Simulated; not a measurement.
# Ge5As: one candidate of a structure search

The task: take a trial cell of Ge5As to zero force and stress.

Computed with an electronic-structure code (DFT PBE, scalar-relativistic, plane waves, PAW, unless a step's input says otherwise).

## (1) The starting structure

Symmetry: F-43m, No. 216, cubic system. The conventional cell has a = 7.845 Å, b = 7.845 Å, c = 7.845 Å, α = 90.00°, β = 90.00°, γ = 90.00°. Ge (site symmetry -43m) has 12 Ge at 3.25 Å and 4 As at 3.40 Å as nearest neighbours. Ge (site symmetry 3m) is surrounded by 9 Ge at 2.77 to 3.25 Å and 3 As at 3.25 Å. Around As (site symmetry -43m) lie 16 Ge at 3.25 to 3.40 Å.

Coordinates:

```cif
data_structure
_symmetry_space_group_name_H-M 'P 1'
_symmetry_Int_Tables_number 1
_cell_length_a 5.5470
_cell_length_b 5.5470
_cell_length_c 5.5470
_cell_angle_alpha 60.000
_cell_angle_beta 60.000
_cell_angle_gamma 60.000
_cell_volume 120.69
loop_
_atom_site_label
_atom_site_type_symbol
_atom_site_fract_x
_atom_site_fract_y
_atom_site_fract_z
_atom_site_occupancy
Ge1 Ge 0.25000 0.25000 0.25000 1
Ge2 Ge 0.12500 0.62500 0.62500 1
Ge3 Ge 0.62500 0.62500 0.62500 1
Ge4 Ge 0.62500 0.12500 0.62500 1
Ge5 Ge 0.62500 0.62500 0.12500 1
As1 As 0.00000 0.00000 0.00000 1
```

A structure generator made this guess: species swapped into a database cell of ZrCu5 (F-43m, No. 216), with As on the Zr sites and Ge on the Cu sites. The dimensions are guesses.

## (2) A first look at the guess

Contents of input.yaml:

```yaml
crystal:
  lattice:
    - [0.0, 3.92235478, 3.92235478]
    - [3.92235478, 0.0, 3.92235478]
    - [3.92235478, 3.92235478, 0.0]
  atoms:
    - { symbol: Ge, position: [0.25, 0.25, 0.25] }
    - { symbol: Ge, position: [0.125, 0.625, 0.625] }
    - { symbol: Ge, position: [0.625, 0.625, 0.625] }
    - { symbol: Ge, position: [0.625, 0.125, 0.625] }
    - { symbol: Ge, position: [0.625, 0.625, 0.125] }
    - { symbol: As, position: [0.0, 0.0, 0.0] }
basis:
  ecutwfc: 420
kpoints:
  mp_grid: { grid: [4, 4, 4] }
hamiltonian:
  xc: pbe
scf:
  occupations: { method: gaussian, width: 0.1 }
  lower_state_search: "off"
output:
  forces: true
  stress: true
  eigenvalues: true
```

Started as:

```sh
$ dft run input.yaml --threads 1 --pin off --max-ram 2560MiB --backend cpu --events-out ev --progress --plain --runs-dir out
```

Log, cut to the lines that bear on the results:

```text
[...]
SCF converged after 8 iterations
Free energy (F): -26328.067501 eV
[...]
E sigma→0 (E₀):  -26328.059788 eV
Entropy (-TS):   -0.015427 eV (-2.571 meV/atom)
Fermi energy:    10.394793 eV
[...]
--- Forces (eV/Å), atoms counted from 1 ---
  atom   1  Ge    -0.00000000    -0.00000000     0.00000000
  atom   2  Ge    -0.01316304     0.01316304     0.01316304
  atom   3  Ge    -0.01316304    -0.01316304    -0.01316304
  atom   4  Ge     0.01316304    -0.01316304     0.01316304
  atom   5  Ge     0.01316304     0.01316304    -0.01316304
  atom   6  As     0.00000000     0.00000000    -0.00000000
[...]
--- Stress (GPa, compression-positive) ---
        0.189535       0.000000       0.000000
       -0.000000       0.189535       0.000000
       -0.000000       0.000000       0.189535
  P = ⅓ Tr σ = 0.1895 GPa (1.895 kbar)
--- Band table (eV; the first three rows and the last of 8) ---
[...]
```

Run time: 3.5 s. Hardware: 1 thread of Intel Xeon Platinum 8488C (Sapphire Rapids), shared host; peak memory 0.42 GiB.

The probe gives pressure 0.2 GPa, largest force 0.02 eV/Å, gap on this mesh none (metal). The relaxation goes to the converged mesh at once.

## (3) Relaxation on the finer mesh

Changes to input.yaml since step 2:

```diff
@@ -15,3 +15,3 @@
 kpoints:
-  mp_grid: { grid: [4, 4, 4] }
+  mp_grid: { grid: [8, 8, 8] }
 hamiltonian:
@@ -20,3 +20,2 @@
   occupations: { method: gaussian, width: 0.1 }
-  lower_state_search: "off"
 output:
@@ -25 +24,10 @@
   eigenvalues: true
+  write_density: true
+  write_potential: true
+  elf: true
+  volumetric_format: npy
+relax:
+  adjacent_minimum: "off"
+  f_tol: 0.01
+  max_steps: 80
+  cell: { stress_tol: 0.05 }
```

Started as:

```sh
$ dft run input.yaml --threads 1 --pin off --max-ram 2560MiB --backend cpu --events-out ev --progress --plain --runs-dir out
```

Log, cut to the lines that bear on the results:

```text
Warning: RAYON_NUM_THREADS=1 ignored (pool sized by the plan → 1); use --threads N
[...]
Pseudopotentials: kind: paw
Pseudopotential: Ge, paw, valence charge 14, recommended cutoff 420 eV (normal), Ge.paw
Pseudopotential: As, paw, valence charge 15, recommended cutoff 420 eV (normal), As.paw
Functional definition: PBE
[...]
Crystal: 6 atoms, lattice volume = 120.690 Å³
Basis set: ecut = 420 eV, 2397 PW (Γ), exchange–correlation on 80×80×80 points (8 copies of the dense FFT grid, shifted against one another)
Bands: 51, of which v1, the nominal top of the filled ones, is band 43 counted from 1 (42 counted from 0)
Symmetry: 24 space group operations
Space group: F-43m (ITA 216), of the structure as read, at distance tolerance 4.9e-5 Å
k-points: 29 of 512 (time reversal used)
[...]
  P = ⅓ Tr σ = -0.0177 GPa (-0.177 kbar)
--- Band table (eV; the first three rows and the last of 29) ---
[...]
--- Relaxed structure (2 steps of the walk, 2 accepted, 1 SCFs on fresh bases) ---
  F+E_penalty+E_count = -26328.20628344 eV   max|allowed force component| = 3.449e-4 eV/Å   (the final SCF, on the basis selected at the relaxed cell)
  cell:  # Å, volume = 120.8901 Å³
    - [-3.5667604230269123e-34, 3.9245235195759705, 3.9245235195759705]
    - [3.9245235195759705, 1.1719355675659856e-33, 3.9245235195759705]
    - [3.9245235195759705, 3.9245235195759705, 1.5286116098686768e-33]
  atoms:
    - { symbol: Ge, position: [0.25, 0.25, 0.25] }
    - { symbol: Ge, position: [0.12476567686647244, 0.6250781077111759, 0.6250781077111758] }
    - { symbol: Ge, position: [0.6250781077111759, 0.6250781077111759, 0.6250781077111759] }
    - { symbol: Ge, position: [0.6250781077111759, 0.12476567686647244, 0.6250781077111758] }
    - { symbol: Ge, position: [0.6250781077111759, 0.6250781077111759, 0.12476567686647244] }
    - { symbol: As, position: [9.213871371468044e-21, -9.213871371468029e-21, -4.60693568573398e-21] }
```

It took 41 s on 1 thread of Intel Xeon Platinum 8488C (Sapphire Rapids), shared host; peak memory 0.51 GiB.

The steps of the relaxation:

| step | E - E(step 1) (eV/cell) | largest force component (eV/Å) | pressure (GPa) | volume (Å³) |
| --- | --- | --- | --- | --- |
| 1 | 0.0000 | 0.0075 | 0.09 | 120.69 |
| 2 | 0.0000 | 0.0003 | -0.02 | 120.89 |
| 3 | -0.0001 | 0.0003 | -0.02 | 120.89 |

Step 1 is the start. Step 3 repeats the geometry before it on a plane-wave basis chosen anew for that cell, so its energy need not be comparable with the rows above.

Lengths and angles in the start's conventional setting:

|  | before | after | change |
| --- | --- | --- | --- |
| a (Å) | 7.845 | 7.849 | +0.1 % |
| b (Å) | 7.845 | 7.849 | +0.1 % |
| c (Å) | 7.845 | 7.849 | +0.1 % |
| volume (Å³/atom) | 20.11 | 20.15 | +0.2 % |
| shortest distance (Å) | 2.774 | 2.773 | 0.0 % |
| space group (0.01 Å) | F-43m | F-43m | same |

Forces and stress were held to the start's 24 operations: a distortion of lower symmetry was not tested.

Axes a, b and c in the maps are those of this run's conventional cell (a, b, c = 7.849, 7.849, 7.849 Å).

Density in a lattice plane of the grid's cell (edges 7.85 and 7.85 Å, at 0.125 of the third edge), which holds Ge.

Values in e/Å³, 12 rows by 12 columns:
```
0.27 0.18 0.10 0.10 0.12 0.15 0.36 7.19 7.23 0.33 0.12 0.19
0.11 0.10 0.15 0.21 0.16 0.12 0.33 7.23 7.27 0.36 0.14 0.12
0.15 0.10 0.22 0.37 0.21 0.10 0.15 0.33 0.36 0.27 0.36 0.33
0.33 0.12 0.16 0.22 0.15 0.10 0.11 0.12 0.14 0.36 7.27 7.23
0.36 0.15 0.12 0.10 0.10 0.18 0.27 0.19 0.12 0.33 7.23 7.19
0.26 0.36 0.33 0.15 0.11 0.27 0.46 0.27 0.11 0.15 0.33 0.36
0.36 7.19 7.23 0.33 0.12 0.19 0.27 0.18 0.10 0.10 0.12 0.15
0.33 7.23 7.27 0.36 0.14 0.12 0.11 0.10 0.15 0.21 0.16 0.12
0.15 0.33 0.36 0.27 0.36 0.33 0.15 0.10 0.22 0.37 0.21 0.10
0.11 0.12 0.14 0.36 7.27 7.23 0.33 0.12 0.16 0.22 0.15 0.10
0.27 0.19 0.12 0.33 7.23 7.19 0.36 0.15 0.12 0.10 0.10 0.18
0.46 0.27 0.11 0.15 0.33 0.36 0.26 0.36 0.33 0.15 0.11 0.27
```
Columns run along the first of these edges and rows up along the second, over one cell in 12 and 12 even steps from the bottom left corner. Atoms in the plane (fractional): Ge at (0.13, 0.37), Ge at (0.63, 0.87), Ge at (0.37, 0.13), Ge at (0.87, 0.63).

ELF in the same plane.

Ten even steps from '0' (0.04) to '9' (0.64):
```
998521234555664346642479
875322322235640004642257
332245554335640004642223
212356665424664346654443
422466666422466666666666
642466665321234445664346
653345654223332224640004
653223322357874224640004
655543212589997424664346
666666423689998632466666
664346642479998521234555
640004642257875322322235
640004642223332245554335
664346654443212356665424
466666666666422466666422
234445664346642466665321
332224640004653345654223
874224640004653223322357
997424664346655543212589
998632466666666666423689
```
Columns run along the first of these edges and rows up along the second, over one cell in 24 and 20 even steps from the bottom left corner. Atoms in the plane (fractional): Ge at (0.13, 0.37), Ge at (0.63, 0.87), Ge at (0.37, 0.13), Ge at (0.87, 0.63).

Both are smooth fields of the valence electrons: close to the nuclei they are not physical.

Outside the cores ELF peaks at 0.66 in the shell around As, 0.9 Å from As; 0.46 on the Ge–Ge line, 1.2 Å from Ge.

## (4) Summary of results

| quantity | value |
| --- | --- |
| symmetry at the end (tolerance 0.05 Å) | space group F-43m (No. 216) |
| conventional cell | a = 7.849 Å, b = 7.849 Å, c = 7.849 Å, α = 90.00°, β = 90.00°, γ = 90.00° |
| volume | 20.15 Å³/atom |
| energy over the elements | +0.47 eV/atom |
| gap on the mesh | none (metal) |

**Reading.** The space group F-43m (No. 216) is kept, at nearly the size of the first guess. The formation energy is positive, so the separate elements lie lower. No finished test with a distortion of lower symmetry is shown, so the end may be a saddle point.
